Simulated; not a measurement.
# Zr2AlN3: what a guessed cell relaxes into, part 3 of 4

The task: take a trial cell of Zr2AlN3 to zero force and stress.

DFT PBE, scalar-relativistic, plane waves, PAW. Earlier steps stand in the parts before.

## (4) Coarse relaxation, continued

The end of the coarse run is made exact in the group found at a tolerance of 0.06 Å and reduced to its primitive cell.

input.yaml

```yaml
crystal:
  lattice:
    - [1.6049303362, 0.9266069616, 8.8351886609]
    - [-1.6049303362, 0.9266069616, 8.8351886609]
    - [0.0, -1.8532139233, 8.8351886609]
  atoms:
    - { symbol: Zr, position: [0.5718145127, 0.5718145127, 0.5718145127] }
    - { symbol: Zr, position: [0.4281854873, 0.4281854873, 0.4281854873] }
    - { symbol: Al, position: [0.0, 0.0, 0.0] }
    - { symbol: "N", position: [0.708057263, 0.708057263, 0.708057263] }
    - { symbol: "N", position: [0.291942737, 0.291942737, 0.291942737] }
    - { symbol: "N", position: [0.5, 0.5, 0.5] }
basis:
  ecutwfc: 420
kpoints:
  mp_grid: { grid: [6, 6, 6] }
hamiltonian:
  xc: pbe
scf:
  occupations: { method: gaussian, width: 0.1 }
  lower_state_search: "off"
output:
  forces: true
  stress: true
  eigenvalues: true
relax:
  adjacent_minimum: "off"
  f_tol: 0.04
  max_steps: 70
  cell: { stress_tol: 0.4 }
```

The run is started by

```
$ dft run input.yaml --threads 1 --pin off --max-ram 2560MiB --backend cpu --events-out ev --progress --plain --runs-dir out
```

Output, cut to the lines that bear on the results:

```text
[...]
relax step   5: F+E_penalty+E_count = -10061.10239095 eV  Δ(F+E_penalty+E_count) = +7.612e-4 eV  max|allowed force component| = 1.863e-2 eV/Å  Δτ_max = 0.0000 Å  P = +0.011 GPa  Ω = 78.467 Å³  stress off target by 8.56e-2 GPa  SCF on the basis re-selected at this cell (its energy is not [...]
SCF converged after 6 iterations
Free energy (F): -10061.102391 eV
[...]
E sigma→0 (E₀):  -10061.097021 eV
[...]
    - { symbol: Zr, position: [0.42702627019517175, 0.42702627019517175, 0.42702627019517186] }
    - { symbol: Al, position: [3.2723758419169836e-20, 3.272375841916968e-20, 3.272375841998068e-20] }
    - { symbol: N, position: [0.7079094700682143, 0.7079094700682143, 0.7079094700682144] }
    - { symbol: N, position: [0.29209052993178564, 0.29209052993178564, 0.29209052993178564] }
    - { symbol: N, position: [0.49999999999999983, 0.49999999999999983, 0.4999999999999999] }
```

Wall time 42 s (1 thread of Intel Xeon at 2.50GHz (Skylake/Cascade Lake), shared host); peak memory 0.42 GiB.

## (5) Spin check on a coarse mesh

input.yaml

```yaml
crystal:
  lattice:
    - [1.6080007415, 0.9283796609, 8.7603650354]
    - [-1.6080007415, 0.9283796609, 8.7603650354]
    - [0.0, -1.8567593219, 8.7603650354]
  atoms:
    - { symbol: Zr, position: [0.5729737298, 0.5729737298, 0.5729737298], spin: 1.0 }
    - { symbol: Zr, position: [0.4270262702, 0.4270262702, 0.4270262702], spin: 1.0 }
    - { symbol: Al, position: [0.0, 0.0, 0.0] }
    - { symbol: "N", position: [0.7079094701, 0.7079094701, 0.7079094701] }
    - { symbol: "N", position: [0.2920905299, 0.2920905299, 0.2920905299] }
    - { symbol: "N", position: [0.5, 0.5, 0.5] }
basis:
  ecutwfc: 420
kpoints:
  mp_grid: { grid: [6, 6, 6] }
hamiltonian:
  xc: pbe
scf:
  occupations: { method: gaussian, width: 0.1 }
  lower_state_search: "off"
output:
  forces: true
  stress: true
  eigenvalues: true
  populations: true
magnetization:
  spin_polarized: true
```

The run is started by

```
$ dft run input.yaml --threads 1 --pin off --max-ram 2560MiB --backend cpu --events-out ev --progress --plain --runs-dir out
```

Output, cut to the lines that bear on the results:

```text
[...]
SCF converged after 18 iterations
Magnetization: -0.0000 μB (21.0000 up, 21.0000 down)
Absolute magnetization: 0.0000 μB (∫|ρ↑−ρ↓|, with the PAW one-centre terms)
Spin contamination: 0.0000 ħ² per cell (⟨S²⟩ above its minimum at these occupations)
[...]
        0.000000      -0.026260      -0.000000
        0.000000      -0.000000       0.085629
  P = ⅓ Tr σ = 0.0110 GPa (0.110 kbar)
--- Band table (eV; the first three rows and the last of 64) ---
[...]
--- Löwdin populations: 6 sites ---
  site symbol       q [e]    m [muB]
     0     Zr     11.2885    -0.0000
     1     Zr     11.2885    -0.0000
     2     Al      2.0956    -0.0000
     3      N      5.7992     0.0000
     4      N      5.7992     0.0000
     5      N      5.4927    -0.0000
  spilling = 0.005624 (of n_electrons = 42.000000)
```

It took 35 s on 1 thread of Intel Xeon at 2.50GHz (Skylake/Cascade Lake), shared host; peak memory 0.45 GiB.

Site by site:

```
atom  Löwdin electrons
 Zr1             11.29
 Zr2             11.29
 Al3              2.10
  N4              5.80
  N5              5.80
  N6              5.49
```

The Löwdin counts miss 0.24 of the 42 electrons, which the atomic orbitals do not span, so they are no charges.

The same cell is solved with trial moments on Zr. The largest site moment that stays is 0.00 μB and the cell's total 0.00 μB. The workflow keeps spin only above 0.25 μB on a site, so the next run goes without spin.

## (6) Relaxation on the finer mesh

The end of the coarse run is made exact in the group found at a tolerance of 0.06 Å and reduced to its primitive cell.

input.yaml

```yaml
crystal:
  lattice:
    - [1.6080007415, 0.9283796609, 8.7603650354]
    - [-1.6080007415, 0.9283796609, 8.7603650354]
    - [0.0, -1.8567593219, 8.7603650354]
  atoms:
    - { symbol: Zr, position: [0.5729737298, 0.5729737298, 0.5729737298] }
    - { symbol: Zr, position: [0.4270262702, 0.4270262702, 0.4270262702] }
    - { symbol: Al, position: [0.0, 0.0, 0.0] }
    - { symbol: "N", position: [0.7079094701, 0.7079094701, 0.7079094701] }
    - { symbol: "N", position: [0.2920905299, 0.2920905299, 0.2920905299] }
    - { symbol: "N", position: [0.5, 0.5, 0.5] }
basis:
  ecutwfc: 420
kpoints:
  mp_grid: { grid: [12, 12, 12] }
hamiltonian:
  xc: pbe
scf:
  occupations: { method: gaussian, width: 0.1 }
output:
  forces: true
  stress: true
  eigenvalues: true
  write_density: true
  write_potential: true
  elf: true
  volumetric_format: npy
relax:
  adjacent_minimum: "off"
  f_tol: 0.01
  max_steps: 80
  cell: { stress_tol: 0.05 }
```

The run is started by

```
$ dft run input.yaml --threads 1 --pin off --max-ram 2560MiB --backend cpu --events-out ev --progress --plain --runs-dir out
```

Output:

```text
Warning: RAYON_NUM_THREADS=1 ignored (pool sized by the plan → 1); use --threads N
basis.fft_grid_basis auto: the FFT boxes are laid along the combinations [[1, -1, 0], [0, 1, 0], [0, -1, 1]] of the cell's own vectors, 3.216, 8.955 and 3.216 Å long. The dense box has 24×60×24 points. Along the cell's own vectors, as sized, it would have 60×60×60, 6.25 times as many. Of the 12 symmetry operations that the crystal satisfies within crystal.symmetry.tolerance (time reversal apart; of a slab, those that keep its plane) the dense box along the cell's own vectors carries 12, and the one as laid loses 8 of those. basis.fft_grid_basis: typed keeps the cell's own vectors: state it where this run's energies or levels are differenced outside the engine with another run's, or held beside a run that keeps those vectors. Those combinations have planes normal to reciprocal vector 3, as the cell's own vectors have. Each planar average written beside output.write_density, output.write_potential has a row for each plane of the box: 24. The volumetric files lie along those combinations, not along the cell's own vectors: a cube or XSF file states them, and fields.json those of NumPy files.
[... 10 set-up lines as earlier in the session ...]
Crystal: 6 atoms, lattice volume = 78.467 Å³
Basis set: ecut = 420 eV, 1541 PW (Γ), FFT grids on a1−a2, a2, −a2+a3, exchange–correlation on 48×120×48 points (8 copies of the dense FFT grid, shifted against one another)
Bands: 27, of which v1, the nominal top of the filled ones, is band 21 counted from 1 (20 counted from 0)
[... 1 set-up line as earlier in the session ...]
Space group: R-3m (ITA 166), of the structure as read, at distance tolerance 4.3e-5 Å
k-points: 189 of 1728
[... 10 set-up lines as earlier in the session ...]
SCF iter   1: F=—  HF=-10061.114059 eV  |F-HF|=—  |Δ(HF+E_count)|=         —  Δρ=7.04e-3  dr2=8.10e-2  ethr=1.77e-3  ⟨swp⟩=5.8  Hψ=23230  notcnv=0
preconditioner: auto → Kerker (q_TF=auto, 2.458 Å⁻¹)  [metal: Δε(μ)=0.008 eV  Ē_g=8.562 eV  σ=0.100 eV  W_gap=0.04  n_scr=24 (ndim 8)  ℏωp=21.4 eV  f_vac=0.000  D(μ)=2.39/eV (n_scr^D=18)]
SCF iter   2: F=—  HF=-10061.109457 eV  |F-HF|=—  |Δ(HF+E_count)|=   4.60e-3  Δρ=3.38e-3  dr2=2.34e-2  ethr=1.93e-4  ⟨swp⟩=1.0  Hψ=6615  notcnv=0
SCF iter   3: F=—  HF=-10061.108511 eV  |F-HF|=—  |Δ(HF+E_count)|=   9.46e-4  Δρ=7.30e-4  dr2=2.36e-3  ethr=5.58e-5  ⟨swp⟩=2.0  Hψ=5455  notcnv=0
SCF iter   4: F=—  HF=-10061.108279 eV  |F-HF|=—  |Δ(HF+E_count)|=   2.32e-4  Δρ=2.40e-4  dr2=2.00e-4  ethr=5.62e-6  ⟨swp⟩=2.3  Hψ=6428  notcnv=0
SCF iter   5: F=—  HF=-10061.108257 eV  |F-HF|=—  |Δ(HF+E_count)|=   2.21e-5  Δρ=9.60e-5  dr2=3.56e-5  ethr=4.76e-7  ⟨swp⟩=2.3  Hψ=6144  notcnv=0
SCF iter   6: F=—  HF=-10061.108332 eV  |F-HF|=—  |Δ(HF+E_count)|=   7.45e-5  Δρ=4.40e-5  dr2=3.66e-6  ethr=8.48e-8  ⟨swp⟩=2.4  Hψ=6648  notcnv=0
SCF iter   7: F=—  HF=-10061.108332 eV  |F-HF|=—  |Δ(HF+E_count)|=   2.65e-7  Δρ=1.27e-5  dr2=2.74e-7  ethr=8.72e-9  ⟨swp⟩=2.0  Hψ=7005  notcnv=0
SCF iter   8: F=-10061.108332 eV  HF=-10061.108332 eV  |F-HF|=3.55e-9  |Δ(HF+E_count)|=   1.77e-9  Δρ=2.76e-6  dr2=8.56e-9  ethr=2.38e-10  ⟨swp⟩=13.0  Hψ=33771  notcnv=0
SCF 1 converged in 8 iterations: F = -10061.108332 eV  dr2 = 8.56e-9
relax step   1: F+E_penalty+E_count = -10061.10833159 eV  Δ(F+E_penalty+E_count) = +0.000e0 eV  max|allowed force component| = 5.600e-2 eV/Å  Δτ_max = 0.0000 Å  P = +0.170 GPa  Ω = 78.467 Å³  (8 SCF iters, dr2 threshold 1.00e-7 eV, accepted)
Crystal: 6 atoms, lattice volume = 78.576 Å³
Initial density: handed on by an earlier stage of this run
Initial wavefunctions: those handed on with the density
iter 1 solved again at ethr=2.42e-6 eV; its pass at ethr=3.10e-3 eV (dr2=1.02e-3 eV) is discarded
SCF iter   1: F=—  HF=-10061.108363 eV  |F-HF|=—  |Δ(HF+E_count)|=         —  Δρ=7.32e-4  dr2=1.02e-3  ethr=2.42e-6  ⟨swp⟩=3.0  Hψ=27420  notcnv=0
preconditioner: auto → Kerker (q_TF=auto, 2.458 Å⁻¹)  [metal: Δε(μ)=0.015 eV  Ē_g=8.601 eV  σ=0.100 eV  W_gap=0.08  n_scr=24 (ndim 8)  ℏωp=21.4 eV  f_vac=0.000  D(μ)=2.42/eV (n_scr^D=18)]
SCF iter   2: F=—  HF=-10061.108293 eV  |F-HF|=—  |Δ(HF+E_count)|=   7.00e-5  Δρ=3.46e-4  dr2=3.64e-4  ethr=2.42e-6  ⟨swp⟩=1.0  Hψ=5103  notcnv=0
SCF iter   3: F=—  HF=-10061.108251 eV  |F-HF|=—  |Δ(HF+E_count)|=   4.28e-5  Δρ=1.02e-4  dr2=7.24e-5  ethr=8.68e-7  ⟨swp⟩=1.0  Hψ=5108  notcnv=0
SCF iter   4: F=—  HF=-10061.108319 eV  |F-HF|=—  |Δ(HF+E_count)|=   6.84e-5  Δρ=5.73e-5  dr2=6.48e-6  ethr=1.72e-7  ⟨swp⟩=2.0  Hψ=5598  notcnv=0
SCF iter   5: F=—  HF=-10061.108318 eV  |F-HF|=—  |Δ(HF+E_count)|=   1.28e-6  Δρ=1.64e-5  dr2=4.90e-7  ethr=1.54e-8  ⟨swp⟩=2.0  Hψ=7187  notcnv=0
SCF iter   6: F=-10061.108318 eV  HF=-10061.108318 eV  |F-HF|=5.07e-8  |Δ(HF+E_count)|=   2.43e-8  Δρ=6.78e-6  dr2=8.59e-8  ethr=4.67e-10  ⟨swp⟩=10.0  Hψ=34097  notcnv=0
SCF 2 converged in 6 iterations: F = -10061.108318 eV  dr2 = 8.59e-8
relax step   2: F+E_penalty+E_count = -10061.10831756 eV  Δ(F+E_penalty+E_count) = +1.403e-5 eV  max|allowed force component| = 2.509e-2 eV/Å  Δτ_max = 0.0038 Å  P = +0.058 GPa  Ω = 78.576 Å³  energy of the carried Pulay correction = -2.495e-4 eV  (6 SCF iters, dr2 threshold 1.96e-7 eV, accepted)
Crystal: 6 atoms, lattice volume = 78.588 Å³
iter 1 solved again at ethr=2.84e-7 eV; its pass at ethr=3.10e-3 eV (dr2=1.19e-4 eV) is discarded
SCF iter   1: F=—  HF=-10061.108336 eV  |F-HF|=—  |Δ(HF+E_count)|=         —  Δρ=2.50e-4  dr2=1.18e-4  ethr=2.84e-7  ⟨swp⟩=3.0  Hψ=27412  notcnv=0
preconditioner: auto → Kerker (q_TF=auto, 2.458 Å⁻¹)  [metal: Δε(μ)=0.015 eV  Ē_g=8.594 eV  σ=0.100 eV  W_gap=0.08  n_scr=24 (ndim 8)  ℏωp=21.4 eV  f_vac=0.000  D(μ)=2.44/eV (n_scr^D=18)]
SCF iter   2: F=—  HF=-10061.108329 eV  |F-HF|=—  |Δ(HF+E_count)|=   7.12e-6  Δρ=1.27e-4  dr2=4.59e-5  ethr=2.82e-7  ⟨swp⟩=1.0  Hψ=5103  notcnv=0
SCF iter   3: F=—  HF=-10061.108403 eV  |F-HF|=—  |Δ(HF+E_count)|=   7.35e-5  Δρ=2.94e-5  dr2=7.28e-6  ethr=1.09e-7  ⟨swp⟩=1.3  Hψ=5151  notcnv=0
SCF iter   4: F=—  HF=-10061.108402 eV  |F-HF|=—  |Δ(HF+E_count)|=   1.11e-6  Δρ=1.90e-5  dr2=8.09e-7  ethr=1.73e-8  ⟨swp⟩=1.4  Hψ=5215  notcnv=0
iter 5 did not close the SCF: its close was put off for the readings that it lacked (scf_convergence_deferred on its scf_iter line)
SCF iter   5: F=-10061.108402 eV  HF=-10061.108402 eV  |F-HF|=6.13e-8  |Δ(HF+E_count)|=   1.60e-7  Δρ=6.70e-6  dr2=8.88e-8  ethr=1.93e-9  ⟨swp⟩=2.0  Hψ=7192  notcnv=0
SCF iter   6: F=-10061.108402 eV  HF=-10061.108402 eV  |F-HF|=3.24e-9  |Δ(HF+E_count)|=   5.34e-9  Δρ=2.51e-6  dr2=8.07e-9  ethr=2.12e-10  ⟨swp⟩=6.9  Hψ=30600  notcnv=0
SCF 3 converged in 6 iterations: F = -10061.108402 eV  dr2 = 8.07e-9
relax step   3: F+E_penalty+E_count = -10061.10840156 eV  Δ(F+E_penalty+E_count) = -8.400e-5 eV  max|allowed force component| = 5.905e-3 eV/Å  Δτ_max = 0.0017 Å  P = +0.009 GPa  Ω = 78.588 Å³  energy of the carried Pulay correction = -2.769e-4 eV  (6 SCF iters, dr2 threshold 1.05e-7 eV, accepted)
Initial wavefunctions: pseudopotential atomic-orbital guess (no wavefunctions were taken with the density)
iter 1 solved again at ethr=9.32e-8 eV; its pass at ethr=3.10e-3 eV (dr2=3.91e-5 eV) is discarded
SCF iter   1: F=—  HF=-10061.108565 eV  |F-HF|=—  |Δ(HF+E_count)|=         —  Δρ=1.17e-5  dr2=1.45e-8  ethr=9.32e-8  ⟨swp⟩=3.0  Hψ=38195  notcnv=0
preconditioner: auto → Kerker (q_TF=auto, 2.458 Å⁻¹)  [metal: Δε(μ)=0.016 eV  Ē_g=8.596 eV  σ=0.100 eV  W_gap=0.09  n_scr=24 (ndim 8)  ℏωp=21.4 eV  f_vac=0.000  D(μ)=2.44/eV (n_scr^D=18)]
SCF iter   2: F=—  HF=-10061.108644 eV  |F-HF|=—  |Δ(HF+E_count)|=   7.95e-5  Δρ=6.34e-6  dr2=1.08e-8  ethr=3.45e-11  ⟨swp⟩=3.0  Hψ=11127  notcnv=0
SCF iter   3: F=—  HF=-10061.108645 eV  |F-HF|=—  |Δ(HF+E_count)|=   4.19e-8  Δρ=2.93e-6  dr2=3.65e-9  ethr=2.57e-11  ⟨swp⟩=1.4  Hψ=5242  notcnv=0
SCF iter   4: F=—  HF=-10061.108645 eV  |F-HF|=—  |Δ(HF+E_count)|=   9.27e-9  Δρ=4.41e-7  dr2=7.72e-10  ethr=8.68e-12  ⟨swp⟩=2.7  Hψ=7181  notcnv=0
SCF iter   5: F=—  HF=-10061.108645 eV  |F-HF|=—  |Δ(HF+E_count)|=  1.82e-12  Δρ=2.26e-7  dr2=2.51e-10  ethr=1.84e-12  ⟨swp⟩=1.7  Hψ=5244  notcnv=0
SCF iter   6: F=-10061.108645 eV  HF=-10061.108645 eV  |F-HF|=2.91e-11  |Δ(HF+E_count)|=  1.82e-11  Δρ=1.91e-7  dr2=3.56e-11  ethr=1.00e-12  ⟨swp⟩=5.2  Hψ=22903  notcnv=0
SCF 4 converged in 6 iterations: F = -10061.108645 eV  dr2 = 3.56e-11
relax step   4: F+E_penalty+E_count = -10061.10864453 eV  Δ(F+E_penalty+E_count) = -2.430e-4 eV  max|allowed force component| = 5.907e-3 eV/Å  Δτ_max = 0.0000 Å  P = +0.013 GPa  Ω = 78.588 Å³  stress off target by 4.47e-2 GPa  SCF on the basis re-selected at this cell (its energy is not comparable with the rows above)  (6 SCF iters)
basis re-selected at this cell: Δ(F+E_penalty+E_count) = -2.430e-4 eV, ΔP = +0.004 GPa vs the last step (what re-selecting the basis moved, of the pressure what is left beyond the Pulay correction that the steps carried, after the strain that the cell walked since its last selection, with what the two solves' SCF thresholds leave and, on support functions, any second-order correction that the steps lacked; it is no measure of the basis error at this ecutwfc). This SCF's stress stands 4.47e-2 GPa from its target on what of the cell is left free (relax.cell.stress_tol is 5.00e-2 GPa) and its largest allowed force component is 5.91e-3 eV/Å (relax.f_tol is 1.00e-2 eV/Å): within both
SCF converged after 6 iterations
Free energy (F): -10061.108645 eV
Harris-Foulkes:  -10061.108645 eV  (|F-HF|=2.91e-11)
Internal energy: -10061.096443 eV  (E = F + TS)
E sigma→0 (E₀):  -10061.102544 eV
Entropy (-TS):   -0.012202 eV (-2.034 meV/atom)
Fermi energy:    12.605586 eV
--- Per-component energies (eV) ---
  E_band       = -153.024433
  E_kinetic    = 1088.219003
  E_local      = -1959.746109  (includes V_loc(G=0)·N_el)
  E_nonlocal   = 304.160411
  E_hartree    = 639.136930
  E_xc         = -546.498730
  E_vxc        = -644.313262  (∫ρ·V_xc dr)
  E_paw        = -6755.494469  (= ΣΔE_a)
  E_vpaw       = -219.618650  (= ΣTr[D̂ρ^β])
  E_aug_tail   = 0.000329  (compensation charges beyond the density's cutoff)
  E_ewald      = -2830.873809
  E_smearing   = -0.012202  (= −TS)
  E_closure    = 0.000000  (closes the sum)
  Σ components = -10061.108645   (vs F -10061.108645, Δ=0.00e0)
--- Forces (eV/Å), atoms counted from 1 ---
  atom   1  Zr     0.00000000    -0.00000000     0.00005878
  atom   2  Zr    -0.00000000     0.00000000    -0.00005878
  atom   3  Al     0.00000000    -0.00000000     0.00000000
  atom   4  N     -0.00000000    -0.00000000     0.00590731
  atom   5  N      0.00000000     0.00000000    -0.00590731
  atom   6  N      0.00000000     0.00000000     0.00000000
  max |Σ_I F_I| component: 1.85e-17 eV/Å
--- Stress (GPa, compression-positive) ---
       -0.002420       0.000000      -0.000000
        0.000000      -0.002420      -0.000000
       -0.000000      -0.000000       0.044690
  P = ⅓ Tr σ = 0.0133 GPa (0.133 kbar)
--- Band table (eV; the first three rows and the last of 189) ---
  k-point 0: bands = ["-36.2424", "-36.2390", "-14.7122", "-14.5452", "-14.0204", "-14.0204", "-14.0135", "-14.0135", "-4.1965", "-2.3273", "-0.0161", "5.6297", "8.1957", "8.6086", "8.6086", "9.0259", "9.0259", "9.4980", "11.5499", "11.6933", "11.6933", "13.4204", "14.0128", "14.0128", "14.6335", "14.6335", "15.2792"]
  k-point 1: bands = ["-36.2360", "-36.2326", "-14.7002", "-14.5353", "-14.0776", "-14.0696", "-14.0326", "-14.0257", "-4.1205", "-2.2950", "0.0155", "5.6974", "8.1381", "8.3701", "8.5365", "8.7204", "9.0419", "9.6326", "11.1774", "11.6663", "12.1278", "13.0986", "13.9374", "14.1039", "14.4452", "14.7262", "15.3617"]
  k-point 2: bands = ["-36.2184", "-36.2151", "-14.6678", "-14.5098", "-14.2304", "-14.2187", "-14.0659", "-14.0588", "-3.9045", "-2.2140", "0.1026", "5.8027", "7.3926", "8.1882", "8.3605", "8.6083", "9.0435", "9.7511", "10.4925", "11.6123", "12.5068", "12.7820", "13.5651", "14.3020", "14.4195", "15.0128", "15.3964"]
  k-point 188: bands = ["-36.2423", "-36.2391", "-14.6970", "-14.5616", "-14.0206", "-14.0206", "-14.0132", "-14.0132", "-4.1314", "-2.4614", "0.0609", "5.6458", "8.1562", "8.5829", "8.5829", "9.0520", "9.0520", "9.4961", "11.7214", "11.7214", "11.9558", "12.8671", "14.2820", "14.2820", "14.3129", "14.3129", "14.9741"]
--- Relaxed structure (3 steps of the walk, 3 accepted, 1 SCFs on fresh bases) ---
  F+E_penalty+E_count = -10061.10864453 eV   max|allowed force component| = 5.907e-3 eV/Å   (the final SCF, on the basis selected at the relaxed cell)
  cell:  # Å, volume = 78.5884 Å³
    - [1.6098425128190397, 0.9294430081123233, 8.753887150379873]
    - [-1.6098425128190397, 0.9294430081123233, 8.753887150379873]
    - [-1.78459327943294e-34, -1.8588860162746064, 8.753887150374569]
  atoms:
    - { symbol: Zr, position: [0.5730639421516132, 0.5730639421516132, 0.573063942151613] }
    - { symbol: Zr, position: [0.4269360578483872, 0.4269360578483872, 0.4269360578483872] }
    - { symbol: Al, position: [7.2194624851042e-21, 7.219462485104194e-21, 7.2194624849098e-21] }
    - { symbol: N, position: [0.7079911834040448, 0.7079911834040448, 0.7079911834040447] }
    - { symbol: N, position: [0.29200881659595546, 0.29200881659595546, 0.2920088165959554] }
    - { symbol: N, position: [0.5000000000000001, 0.5000000000000001, 0.5] }
```

Wall time 3.4 min (1 thread of Intel Xeon at 2.50GHz (Skylake/Cascade Lake), shared host); peak memory 0.63 GiB.

Step by step:

| step | E - E(step 1) (eV/cell) | largest force component (eV/Å) | pressure (GPa) | volume (Å³) |
| --- | --- | --- | --- | --- |
| 1 | 0.0000 | 0.0560 | 0.17 | 78.47 |
| 2 | 0.0000 | 0.0251 | 0.06 | 78.58 |
| 3 | -0.0001 | 0.0059 | 0.01 | 78.59 |
| 4 | -0.0003 | 0.0059 | 0.01 | 78.59 |

Step 1 is the start. Step 4 repeats the geometry before it on a plane-wave basis chosen anew for that cell, so its energy need not be comparable with the rows above.

Lengths and angles in the start's conventional setting:

|  | before | after | change |
| --- | --- | --- | --- |
| a (Å) | 3.216 | 3.220 | +0.1 % |
| b (Å) | 3.216 | 3.220 | +0.1 % |
| c (Å) | 26.281 | 26.262 | -0.1 % |
| volume (Å³/atom) | 13.08 | 13.10 | +0.2 % |
| shortest distance (Å) | 1.918 | 1.919 | 0.0 % |
| space group (0.01 Å) | R-3m | R-3m | same |

Forces and stress were held to the start's 12 operations: a distortion of lower symmetry was not tested.

The maps below are laid out on this run's own conventional cell (a, b, c = 3.220, 3.220, 26.262 Å).

Density in a lattice plane of the grid's cell (edges 3.22 and 26.26 Å, at 0.000 of the third edge), which holds Zr and Al and N.

Ten even steps from ' ' (0.05 e/Å³) to '@' (3.66 e/Å³):
```
      ..    
      ..    
            
            
      ..    
@@==      ==
            
**::      ::
%%--      --
@@++      ++
%%--      --
**::      ::
            
@@==      ==
      ..    
            
            
      ..    
      ..    
            
```
Columns run along the first of these edges and rows up along the second, over one cell in 6 and 20 even steps from the bottom left corner. Atoms in the plane (fractional): Zr at (1.00, 0.57), Zr at (1.00, 0.43), Al at (0.00, 0.00), N at (1.00, 0.71), N at (1.00, 0.29), N at (1.00, 0.50).

ELF in the same plane.

Ten even steps from ' ' (0.01) to '@' (0.83):
```
::--++**++--
**::::++::::
  ..++##++..
  ....::....
##--::++::--
::@@**::**@@
....++%%++..
@@**::++::**
%%**......**
  %%**  **%%
%%**......**
@@**::++::**
....++%%++..
::@@**::**@@
##--::++::--
  ....::....
  ..++##++..
**::::++::::
::--++**++--
    ::..::  
```
Columns run along the first of these edges and rows up along the second, over one cell in 6 and 20 even steps from the bottom left corner. Atoms in the plane (fractional): Zr at (1.00, 0.57), Zr at (1.00, 0.43), Al at (0.00, 0.00), N at (1.00, 0.71), N at (1.00, 0.29), N at (1.00, 0.50).

Both are smooth fields of the valence electrons: close to the nuclei they are not physical.

Maxima of ELF outside the ion cores: 0.85 in the shell around N, 0.7 Å from N; 0.85 on the N–Al line, 0.7 Å from N; 0.84 beside N, off the lines to its neighbours, 0.7 Å from N.

[end of part 3 of 4]
